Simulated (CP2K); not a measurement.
# C3H10PSi− (SMILES C[Si](C)(C)[PH-]): AM1

What is the vertical singlet–triplet gap of C3H10PSi− at AM1? 

The results are computed with CP2K 2026.2.

4 further runs of the same task are left out: 2 that didn't finish, 2 set aside as unsound or not needed.

**1. The structure to begin with**

The species is C3H10PSi− (15 atoms), meant as a singlet with charge -1. As SMILES, `C[Si](C)(C)[PH-]`. The shape is that of a GFN2-xTB optimisation. This is one conformer, not always the lowest.

Bond lengths: C1–Si2 1.932 Å, Si2–C3 1.932 Å, Si2–C4 1.913 Å, Si2–P5 2.158 Å, C1–H6 1.087 Å, C1–H7 1.088 Å, C1–H8 1.086 Å, C3–H9 1.087 Å, C3–H10 1.086 Å, C3–H11 1.088 Å, C4–H12 1.087 Å, C4–H13 1.085 Å, C4–H14 1.085 Å, P5–H15 1.362 Å. Some angles: C1–Si2–C3 101.2°, C1–Si2–C4 103.8°, C1–Si2–P5 117.5°, C3–Si2–C4 103.8°, C3–Si2–P5 117.5°, C4–Si2–P5 111.2°, Si2–C1–H6 110.5°, Si2–C1–H7 112.4°, Si2–C1–H8 110.6°, Si2–C3–H9 110.4°.

**2. Energy and gradient at AM1**

qs.inp

```
&GLOBAL
    PROJECT_NAME qs
    RUN_TYPE ENERGY_FORCE
    PRINT_LEVEL MEDIUM
&END GLOBAL

&FORCE_EVAL
    METHOD QS
    &DFT
        CHARGE -1
        &QS
            METHOD AM1
            EPS_DEFAULT 1.0E-10
            &SE
                &COULOMB
                    CUTOFF [angstrom] 50
                    RC_RANGE [angstrom] 0
                &END COULOMB
                &EXCHANGE
                    CUTOFF [angstrom] 50
                    RC_RANGE [angstrom] 0
                &END EXCHANGE
            &END SE
        &END QS
        &POISSON
            PERIODIC NONE
            POISSON_SOLVER ANALYTIC
        &END POISSON
        ! SCF settings
        &SCF
            SCF_GUESS ATOMIC
            EPS_SCF 1.0E-07
            MAX_SCF 100
            ADDED_MOS 8
            &DIAGONALIZATION
                ALGORITHM STANDARD
            &END DIAGONALIZATION
            &MIXING
                METHOD DIRECT_P_MIXING
                ALPHA 0.4
            &END MIXING
        &END SCF
        ! extra output
        &PRINT
            &MOMENTS
                PERIODIC F
                REFERENCE COM
                MAX_MOMENT 1
            &END MOMENTS
            &MO ON
                ENERGIES T
                OCCUPATION_NUMBERS T
                NDIGITS 6
                &EACH
                    QS_SCF 0
                &END EACH
                ADD_LAST NUMERIC
            &END MO
            &HIRSHFELD OFF
            &END HIRSHFELD
        &END PRINT
    &END DFT
    ! structure
    &SUBSYS
        &CELL
            ABC 12.3 13.1 12.2
            PERIODIC NONE
        &END CELL
        &COORD
            C     -1.732960     0.108980     0.096370
            Si     0.145630     0.327560    -0.299780
            C      0.921910     0.178360     1.463210
            C      0.625930    -1.317110    -1.150620
            P      0.721070     2.024440    -1.503180
            H     -2.099940     0.952860     0.674740
            H     -1.934900    -0.796980     0.663880
            H     -2.314990     0.067350    -0.819950
            H      0.644510     1.033780     2.073670
            H      2.006490     0.161370     1.404010
            H      0.599820    -0.720900     1.983790
            H      0.332600    -2.180190    -0.558320
            H      0.148620    -1.395510    -2.121800
            H      1.698320    -1.364170    -1.308700
            H      0.237890     2.920170    -0.597330
        &END COORD
        &TOPOLOGY
            &CENTER_COORDINATES
            &END CENTER_COORDINATES
        &END TOPOLOGY
    &END SUBSYS
    ! extra output
    &PRINT
        &FORCES ON
        &END FORCES
    &END PRINT
&END FORCE_EVAL
```

The run is started by

```
$ OMP_NUM_THREADS=1 cp2k.psmp qs.inp > qs.out
```

What it wrote:

```text
CP2K| version string:                                       CP2K version 2026.2
[...]
 GLOBAL| Method name                                                        CP2K
[...]
 GLOBAL| Run type                                                   ENERGY_FORCE
[...]
                             - Atoms:                                         15
[...]
                             - Spherical basis functions:                     30
[...]
 Number of electrons:                                                         32
[...]
     1 P_Mix/Diag. 0.40E+00    0.0     0.87511422       -19.0412661261 -1.90E+01
[...]
    21 DIIS/Diag.  0.76E-07    0.0     0.00000010       -27.0184687524 -7.11E-15
  *** SCF run converged in    21 steps ***
  Core-core repulsion energy [eV]:                           2162.52360483825123
  Core Hamiltonian energy [eV]:                             -1136.84436323290265
  Two-electron integral energy [eV]:                        -3521.77833208879383
  Electronic energy [eV]:                                   -2897.73352927729957
  Total energy [eV]:                                         -735.20992443904845
  Atomic reference energy [eV]:                               732.65252684358165
  Heat of formation [kcal/mol]:                               -58.97499424802214
[...]
 SE_DIPOLE| Moment [Debye]          2.79820689       5.24150855      -5.71667330
 SE_DIPOLE| Derivative [a.u.]       0.00000000       0.00000000       0.00000000
 ENERGY| Total FORCE_EVAL ( QS ) energy [hartree]            -27.018468752441201
 FORCES| Atomic forces [hartree/bohr]
 FORCES|   Atom     x               y               z               |f|
 FORCES|      1  2.45358019E-02  5.64861400E-03 -5.46057904E-03   2.57629645E-02
 FORCES|      2 -2.04528557E-03 -1.91448509E-02  4.81672331E-03   1.98471493E-02
 FORCES|      3 -1.00180414E-02  4.79857577E-03 -2.32623366E-02   2.57783589E-02
 FORCES|      4 -7.50937141E-03  1.73801349E-02  1.37398547E-02   2.33932331E-02
 FORCES|      5 -4.73492428E-03  3.50613496E-03  9.10490865E-03   1.08448998E-02
 FORCES|      6 -4.71823293E-03  1.48948370E-02  1.04471462E-02   1.87952323E-02
 FORCES|      7  9.30660771E-04 -1.47744209E-02  8.55352189E-03   1.70971454E-02
 FORCES|      8 -8.24901917E-03 -1.19427633E-03 -1.70978471E-02   1.90212772E-02
 FORCES|      9 -6.09173518E-03  1.50288457E-02  9.51864499E-03   1.88037242E-02
 FORCES|     10  1.87208350E-02 -8.23450936E-04 -3.24360254E-03   1.90175890E-02
 FORCES|     11 -7.13900005E-03 -1.48838949E-02  4.69153730E-03   1.71611821E-02
 FORCES|     12 -5.82628200E-03 -1.28490510E-02  1.16083336E-02   1.82701144E-02
 FORCES|     13 -9.89567317E-03 -7.14703622E-04 -1.78025255E-02   2.03805069E-02
[...]
```

It took 1.1 s on 1 thread of Intel Xeon Platinum 8488C (Sapphire Rapids), shared host; peak memory 0.19 GiB.

**3. The triplet at the same level**

run.inp

```
&GLOBAL
   PROJECT run
   RUN_TYPE ENERGY_FORCE
   PRINT_LEVEL MEDIUM
&END GLOBAL
&FORCE_EVAL
   METHOD QUICKSTEP
   &DFT
      CHARGE -1
      MULTIPLICITY 3
      UNRESTRICTED_KOHN_SHAM T
      &QS
         METHOD AM1
         EPS_DEFAULT 1.0E-10
         &SE
            &COULOMB
               CUTOFF [angstrom] 50
               RC_RANGE [angstrom] 0
            &END COULOMB
            &EXCHANGE
               CUTOFF [angstrom] 50
               RC_RANGE [angstrom] 0
            &END EXCHANGE
         &END SE
      &END QS
      ! no periodic images
      &POISSON
         PERIODIC NONE
         POISSON_SOLVER ANALYTIC
      &END POISSON
      &SCF
         SCF_GUESS ATOMIC
         EPS_SCF 1.0E-07
         MAX_SCF 100
         ADDED_MOS 8
         &DIAGONALIZATION
            ALGORITHM STANDARD
         &END DIAGONALIZATION
         &MIXING
            METHOD DIRECT_P_MIXING
            ALPHA 0.4
         &END MIXING
      &END SCF
      ! extra output
      &PRINT
         &MOMENTS
            PERIODIC F
            REFERENCE COM
            MAX_MOMENT 1
         &END MOMENTS
         &MO ON
            ENERGIES T
            OCCUPATION_NUMBERS T
            NDIGITS 6
            &EACH
               QS_SCF 0
            &END EACH
            ADD_LAST NUMERIC
         &END MO
         &HIRSHFELD OFF
         &END HIRSHFELD
      &END PRINT
   &END DFT
   &SUBSYS
      &CELL
         ABC [angstrom] 12.3 13.1 12.2
         PERIODIC NONE
      &END CELL
      &COORD
         C     -1.732960     0.108980     0.096370
         Si     0.145630     0.327560    -0.299780
         C      0.921910     0.178360     1.463210
         C      0.625930    -1.317110    -1.150620
         P      0.721070     2.024440    -1.503180
         H     -2.099940     0.952860     0.674740
         H     -1.934900    -0.796980     0.663880
         H     -2.314990     0.067350    -0.819950
         H      0.644510     1.033780     2.073670
         H      2.006490     0.161370     1.404010
         H      0.599820    -0.720900     1.983790
         H      0.332600    -2.180190    -0.558320
         H      0.148620    -1.395510    -2.121800
         H      1.698320    -1.364170    -1.308700
         H      0.237890     2.920170    -0.597330
      &END COORD
      &TOPOLOGY
         &CENTER_COORDINATES
         &END CENTER_COORDINATES
      &END TOPOLOGY
   &END SUBSYS
   &PRINT
      &FORCES ON
      &END FORCES
   &END PRINT
&END FORCE_EVAL
```

The run is started by

```
$ OMP_NUM_THREADS=1 cp2k.psmp -i run.inp > run.out 2>&1
```

What it wrote:

```text
CP2K| version string:                                       CP2K version 2026.2
[...]
 GLOBAL| Method name                                                        CP2K
[...]
 GLOBAL| Run type                                                   ENERGY_FORCE
[...]
                             - Atoms:                                         15
[...]
                             - Spherical basis functions:                     30
[...]
 Number of electrons:                                                         17
[...]
     1 P_Mix/Diag. 0.40E+00    0.0     0.43789215       -19.0412661261 -1.90E+01
[...]
    28 DIIS/Diag.  0.85E-07    0.0     0.00000009       -26.9576320692 -1.35E-13
  *** SCF run converged in    28 steps ***
  Core-core repulsion energy [eV]:                           2162.52360483825123
  Core Hamiltonian energy [eV]:                             -1127.68109419837424
  Two-electron integral energy [eV]:                        -3536.79396947684154
  Electronic energy [eV]:                                   -2896.07807893679501
  Total energy [eV]:                                         -733.55447409854412
  Atomic reference energy [eV]:                               732.65252684358165
  Heat of formation [kcal/mol]:                               -20.79939946284272
[...]
 SE_DIPOLE| Moment [Debye]          1.69507737       2.62749978      -3.43834450
 SE_DIPOLE| Derivative [a.u.]       0.00000000       0.00000000       0.00000000
 ENERGY| Total FORCE_EVAL ( QS ) energy [hartree]            -26.957632069190325
 FORCES| Atomic forces [hartree/bohr]
 FORCES|   Atom     x               y               z               |f|
 FORCES|      1  2.07051815E-02  2.91450896E-03 -5.17071783E-03   2.15391557E-02
 FORCES|      2 -1.53369615E-02 -4.70014101E-02  3.20683497E-02   5.89299074E-02
 FORCES|      3 -7.92497612E-03  2.20189473E-03 -1.99079253E-02   2.15401736E-02
 FORCES|      4 -6.50370438E-03  1.49407910E-02  1.19091885E-02   2.01830170E-02
 FORCES|      5  1.04757555E-02  4.14249109E-02 -2.23882860E-02   4.82389888E-02
 FORCES|      6 -4.15991513E-03  1.49779267E-02  1.05546829E-02   1.87894788E-02
 FORCES|      7  2.49394460E-04 -1.48406386E-02  8.67927191E-03   1.71940837E-02
 FORCES|      8 -8.40970792E-03 -1.41118255E-03 -1.70742555E-02   1.90851991E-02
 FORCES|      9 -6.50874579E-03  1.50869229E-02  9.12579691E-03   1.87951905E-02
 FORCES|     10  1.88049384E-02 -1.03482065E-03 -3.09260967E-03   1.90856176E-02
 FORCES|     11 -6.84408638E-03 -1.49225123E-02  5.31923479E-03   1.72573796E-02
 FORCES|     12 -5.73733143E-03 -1.29413662E-02  1.14435357E-02   1.82030338E-02
 FORCES|     13 -1.01018245E-02 -9.90561271E-04 -1.76673689E-02   2.03755735E-02
[...]
```

Run time: 1.1 s. Hardware: 1 thread of Intel Xeon Platinum 8488C (Sapphire Rapids), shared host; peak memory 0.19 GiB.

**4. Results**

At AM1:

```
                                          quantity           value
                             singlet: total energy    -27.01847 Eh
                              singlet: HOMO energy        -2.97 eV
                              singlet: LUMO energy         5.58 eV
                            singlet: HOMO–LUMO gap         8.55 eV
singlet: heat of formation at this unrelaxed shape  -59.0 kcal/mol
                 singlet: largest force on an atom      1.326 eV/Å
                             triplet: total energy    -26.95763 Eh
       triplet: HOMO energy (highest over α and β)        -1.34 eV
        triplet: LUMO energy (lowest over α and β)         3.95 eV
triplet: heat of formation at this unrelaxed shape  -20.8 kcal/mol
                 triplet: largest force on an atom      3.030 eV/Å
  vertical energy of the triplet above the singlet        1.655 eV
```

In words: At this shape the triplet lies 1.66 eV (38 kcal/mol) above the singlet. The largest force (singlet) is 1.33 eV/Å: the shape isn't a stationary point for this species at this level.
